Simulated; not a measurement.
# Ge6MoW2: properties of a relaxed candidate, part 3 of 3

The task, for Ge6MoW2: see whether it has a gap, which orbitals make up the states near it and how charge is shared, tighten the relaxation and test it by its phonons.

DFT PBE, scalar-relativistic, plane waves, PAW. Earlier steps stand in the parts before.

### Step 5. Variant: hubbard.sites [{species: Mo, l: d, u_eff: 4.0}], hubbard.double_counting amf, n_extra_bands 16

Contents of input.yaml:

```yaml
crystal:
  lattice:
    - [0.0, 4.1517851064, 7.085979448]
    - [2.3617072698, 0.0, 7.085979448]
    - [2.3617072698, 4.1517851064, 0.0]
  atoms:
    - { symbol: Ge, position: [0.0041537995, 0.328781869, 0.671218131] }
    - { symbol: Ge, position: [0.3377970158, 0.6622029842, 0.3377970158] }
    - { symbol: Ge, position: [0.671218131, 0.9958462005, 0.0041537995] }
    - { symbol: Ge, position: [0.328781869, 0.0041537995, 0.9958462005] }
    - { symbol: Ge, position: [0.6622029842, 0.3377970158, 0.6622029842] }
    - { symbol: Ge, position: [0.9958462005, 0.671218131, 0.328781869] }
    - { symbol: Mo, position: [0.0, 0.0, 0.0] }
    - { symbol: W, position: [0.6664174613, 0.6664174613, 0.3335825387] }
    - { symbol: W, position: [0.3335825387, 0.3335825387, 0.6664174613] }
basis:
  ecutwfc: 420
kpoints:
  mp_grid: { grid: [10, 10, 10] }
hamiltonian:
  xc: pbe
  hubbard: { sites: [{ species: Mo, l: d, u_eff: 4.0 }], double_counting: amf }
scf:
  occupations: { method: fermi_dirac, width: 0.15 }
  n_extra_bands: 16
output:
  forces: true
  eigenvalues: true
  stress: true
```

Run with:

```console
$ dft run input.yaml --threads 4 --pin off --max-ram 8192MiB --backend cpu --events-out ev --progress --plain --runs-dir out
```

Log, shortened:

```text
Warning: RAYON_NUM_THREADS=4 ignored (pool sized by the plan → 4); use --threads N
Ge: projections on atomic orbitals take those of the free atom [Ar] 3d10 4s2 4p2, of charge +0.00 (hamiltonian.pseudopotentials.projection_atoms); the dataset's partial waves leave at most 1.2e-6 of an orbital's norm unspanned inside its sphere
[...]
  atom   5  Ge    -0.00000000    -0.15101827    -0.00000000
  atom   6  Ge    -0.00000000    -0.05067222    -0.00563106
  atom   7  Mo     0.00000000    -0.00000000    -0.00000000
  atom   8  W     -0.00000000    -0.00000000     0.06407778
[...]
--- Stress (GPa, compression-positive) ---
        0.398378      -0.000000      -0.000000
       -0.000000      -0.596119       0.000000
       -0.000000       0.000000       0.497605
  P = ⅓ Tr σ = 0.1000 GPa (1.000 kbar)
--- Band table (eV; the first three rows and the last of 171) ---
[...]
Occupation matrices written to <dir>
```

Run time: 43 s. Hardware: 4 threads of Arm Neoverse V1, shared host; peak memory 2.6 GiB.

```tsv
run	ending	energy change	pressure (GPa)	gap (eV)	force (eV/Å)	cycles	time
step 4	converged	0	0.0	0.00	0.00	34	2.7 min
variant	converged	-12.0 meV/atom (U changed: no physical gain or loss)	0.1	0.00	0.15	10	43 s
```

Changing the Hubbard U and band count moves the energy by -12.0 meV/atom, and the largest force goes from 0.00 to 0.15 eV/Å. The U term adds an energy of its own, so the shift says nothing about which run is better.

### Step 6. Phonons at the zone centre

Contents of input.yaml:

```yaml
crystal:
  lattice:
    - [0.0, 4.1517851064, 7.085979448]
    - [2.3617072698, 0.0, 7.085979448]
    - [2.3617072698, 4.1517851064, 0.0]
  atoms:
    - { symbol: Ge, position: [0.0041537995, 0.328781869, 0.671218131] }
    - { symbol: Ge, position: [0.3377970158, 0.6622029842, 0.3377970158] }
    - { symbol: Ge, position: [0.671218131, 0.9958462005, 0.0041537995] }
    - { symbol: Ge, position: [0.328781869, 0.0041537995, 0.9958462005] }
    - { symbol: Ge, position: [0.6622029842, 0.3377970158, 0.6622029842] }
    - { symbol: Ge, position: [0.9958462005, 0.671218131, 0.328781869] }
    - { symbol: Mo, position: [0.0, 0.0, 0.0] }
    - { symbol: W, position: [0.6664174613, 0.6664174613, 0.3335825387] }
    - { symbol: W, position: [0.3335825387, 0.3335825387, 0.6664174613] }
basis:
  ecutwfc: 420
kpoints:
  mp_grid: { grid: [10, 10, 10] }
hamiltonian:
  xc: pbe
scf:
  occupations: { method: fermi_dirac, width: 0.15 }
output:
  eigenvalues: true
phonons:
  method: dfpt
  eigenvectors: true
```

Run with:

```console
$ dft run input.yaml --threads 4 --pin off --max-ram 8192MiB --backend cpu --events-out ev --progress --plain --runs-dir out
```

Log:

```text
Warning: RAYON_NUM_THREADS=4 ignored (pool sized by the plan → 4); use --threads N
band count auto-derived: 77 (N_el = 126.0; filled up to band 63; 76 by the electrons, moments and atoms)
zone centre: on kpoints.mp_grid the ground state, and the responses unless they are solved on pairs of k-points, stand on 282 of the mesh's 1000 k-points, reduced under 2 symmetry operations, with k and −k counted as one. Each operation leaves every solved displacement unchanged or reverses it
[... 10 set-up lines as earlier in the session ...]
Crystal: 9 atoms, lattice volume = 138.960 Å³
Basis set: ecut = 420 eV, 2685 PW (Γ), exchange–correlation on 120×120×120 points (8 copies of the dense FFT grid, shifted against one another)
Bands: 77, of which v1, the nominal top of the filled ones, is band 63 counted from 1 (62 counted from 0)
[... 1 set-up line as earlier in the session ...]
k-points: 282 of 1000 (irreducible under 2 space group operations, time reversal used)
[... 10 set-up lines as earlier in the session ...]
SCF iter   1: F=—  HF=-51495.649112 eV  |F-HF|=—  |Δ(HF+E_count)|=         —  Δρ=2.97e-3  dr2=1.51e-2  ethr=1.77e-3  ⟨swp⟩=5.7  Hψ=87603  notcnv=0  defer=2
preconditioner: auto → Kerker (q_TF=auto, 2.684 Å⁻¹)  [metal: Δε(μ)=0.005 eV  Ē_g=19.464 eV  σ=0.150 eV  W_gap=0.01  n_scr=42 (ndim 8)  ℏωp=31.8 eV  f_vac=0.000  D(μ)=2.55/eV (n_scr^D=18)]
SCF iter   2: F=—  HF=-51495.649894 eV  |F-HF|=—  |Δ(HF+E_count)|=   7.82e-4  Δρ=1.73e-3  dr2=6.11e-3  ethr=1.20e-5  ⟨swp⟩=1.0  Hψ=25128  notcnv=0  defer=2
SCF iter   3: F=—  HF=-51495.650047 eV  |F-HF|=—  |Δ(HF+E_count)|=   1.53e-4  Δρ=2.70e-4  dr2=2.76e-4  ethr=4.85e-6  ⟨swp⟩=2.2  Hψ=25364  notcnv=0  defer=2
SCF iter   4: F=—  HF=-51495.649986 eV  |F-HF|=—  |Δ(HF+E_count)|=   6.16e-5  Δρ=1.17e-4  dr2=4.08e-5  ethr=2.19e-7  ⟨swp⟩=2.0  Hψ=34645  notcnv=0  defer=2
SCF iter   5: F=—  HF=-51495.649974 eV  |F-HF|=—  |Δ(HF+E_count)|=   1.12e-5  Δρ=5.26e-5  dr2=4.66e-6  ethr=3.24e-8  ⟨swp⟩=2.0  Hψ=36037  notcnv=0  defer=2
SCF iter   6: F=—  HF=-51495.650048 eV  |F-HF|=—  |Δ(HF+E_count)|=   7.33e-5  Δρ=1.03e-5  dr2=3.87e-7  ethr=3.70e-9  ⟨swp⟩=2.0  Hψ=25752  notcnv=0  defer=2
SCF iter   7: F=—  HF=-51495.650048 eV  |F-HF|=—  |Δ(HF+E_count)|=   3.83e-8  Δρ=2.87e-6  dr2=2.16e-8  ethr=3.07e-10  ⟨swp⟩=2.0  Hψ=25411  notcnv=0  defer=2
SCF iter   8: F=—  HF=-51495.650048 eV  |F-HF|=—  |Δ(HF+E_count)|=   1.27e-9  Δρ=1.07e-6  dr2=1.27e-9  ethr=1.72e-11  ⟨swp⟩=2.0  Hψ=36066  notcnv=0  defer=2
SCF iter   9: F=—  HF=-51495.650048 eV  |F-HF|=—  |Δ(HF+E_count)|=   1.27e-9  Δρ=4.98e-7  dr2=3.65e-10  ethr=1.01e-12  ⟨swp⟩=2.0  Hψ=36080  notcnv=0  defer=2
SCF iter  10: F=—  HF=-51495.650048 eV  |F-HF|=—  |Δ(HF+E_count)|=  1.46e-10  Δρ=1.36e-7  dr2=3.05e-11  ethr=1.00e-12  ⟨swp⟩=2.0  Hψ=28720  notcnv=0  defer=2
SCF iter  11: F=-51495.650048 eV  HF=-51495.650048 eV  |F-HF|=0.00e0  |Δ(HF+E_count)|=    0.00e0  Δρ=2.38e-8  dr2=9.98e-13  ethr=1.00e-12  ⟨swp⟩=5.6  Hψ=82800  notcnv=0
SCF 1 converged in 11 iterations: F = -51495.650048 eV  dr2 = 9.98e-13
DFPT response loops at Γ: preconditioner auto → Kerker (q_TF=auto, 2.684 Å⁻¹) (partly filled bands, converged f_vac=0.000); β = 1.00, the filter's whole step (`scf.mixing.beta` (0.50) is not read by the response loops under this deck's `scf.mixing.preconditioner`; to damp them name `kerker` or `kerker_dos`, under which they read `scf.mixing.beta`, and type it under 1.00, their step now; both keys bind the ground state too); Broyden in place of MSR1
the run's response loops start from zero, take more passes and end by a threshold: the memory limit or budget leaves too little room for the subspace of the ground state's own states beside the solves, or none could be made (phonons.method)
```

Run time: 43 min. Hardware: 4 threads of Arm Neoverse V1, shared host.

The run hit its time limit, so its numbers aren't used.

### Step 7. Results

The summary covers parts 1 to 3.

| quantity | value |
| --- | --- |
| gap | none (metal) |
| states at the Fermi level | 2.41 per eV per cell |
| Bader charges | Ge -0.16, Mo +0.34, W +0.30 e |

What this shows: There is no gap at this level. Of the projected weight within 0.25 eV of the Fermi level, the largest part is W 5d (47 %) and Mo 4d (28 %). Charge transfer between the atoms is small (Bader charges up to 0.3 e). Spin-orbit coupling is left out, which matters for the bands of W.
